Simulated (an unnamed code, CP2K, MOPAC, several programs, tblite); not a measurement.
Energy against volume for SrO (rocksalt), at fixed shape and fractional coordinates, computed by several methods (PBE and r2SCAN, where shown, with plane waves in the unnamed code); the cell shown is that of r2SCAN. It is cubic, Fm-3m (No. 225); a = 5.160 Å in the conventional setting, 17.17 Å³ an atom. Sr has 6 O at 2.58 Å; O has 6 Sr at 2.58 Å. No spin polarisation and no zero-point or thermal motion. Energies count from each curve's lowest point; fits are third-order Birch-Murnaghan.

```cif
data_structure
_symmetry_space_group_name_H-M 'P 1'
_symmetry_Int_Tables_number 1
_cell_length_a 3.6485
_cell_length_b 3.6485
_cell_length_c 3.6485
_cell_angle_alpha 60.000
_cell_angle_beta 60.000
_cell_angle_gamma 60.000
_cell_volume 34.34
loop_
_atom_site_label
_atom_site_type_symbol
_atom_site_fract_x
_atom_site_fract_y
_atom_site_fract_z
_atom_site_occupancy
Sr1 Sr 0.00000 0.00000 0.00000 1
O1 O 0.50000 0.50000 0.50000 1
```

GFN2-xTB (tblite), on the shape of the cell shown, as a cluster of 64 atoms at the zone centre:

| V (Å³/atom) | E (meV/atom) |
| --- | --- |
| 15.111 | 0.00 |
| 16.141 | 77.44 |
| 17.171 | 157.10 |
| 18.202 | 235.42 |
| 19.232 | 311.22 |

This method gives a far smaller gap than DFT in a full basis, or none.
The lowest point is an end point, so the minimum isn't bracketed.

light PBE (260 eV, its own mesh), on the shape of the cell shown:
```tsv
V (Å³/atom)	E (meV/atom)
15.798	52.59
16.485	30.78
17.171	19.70
17.858	0.00
18.545	54.75
19.232	62.85
```
The points scatter about a smooth fit, as a low cutoff and a light mesh can make them, so no fit is quoted.

PBE/DZVP (CP2K), on the shape of the cell shown:
```tsv
V (Å³/atom)	E (meV/atom)
15.111	131.13
16.141	40.47
17.171	1.36
18.202	0.00
19.232	26.18
```
V₀ = 17.72 Å³ an atom and B₀ = 85 GPa.

PM7 (MOPAC), on the shape of the cell shown, as a cluster of 64 atoms at the zone centre:
```csv
V (Å³/atom),E (meV/atom)
15.111,0.00
16.141,158.76
17.171,353.47
18.202,529.95
19.232,660.22
```
The lowest point is an end point, so the minimum isn't bracketed.

PBE/SZV (CP2K), on the shape of the cell shown:
```
V (Å³/atom)  E (meV/atom)
     15.111        708.99
     16.141        434.79
     17.171        237.81
     18.202         97.72
     19.232          0.00
```
The lowest point is an end point, so the minimum isn't bracketed.

Spin-orbit coupling is left out.

Wall times, where recorded: PBE single point in the unnamed code (6 runs, 2 atoms), 0.23 to 0.28 s each on 2 threads. They ran on Arm Neoverse V2. Each time covers all that its run computed. The hosts were shared, and the unnamed code was a development build.
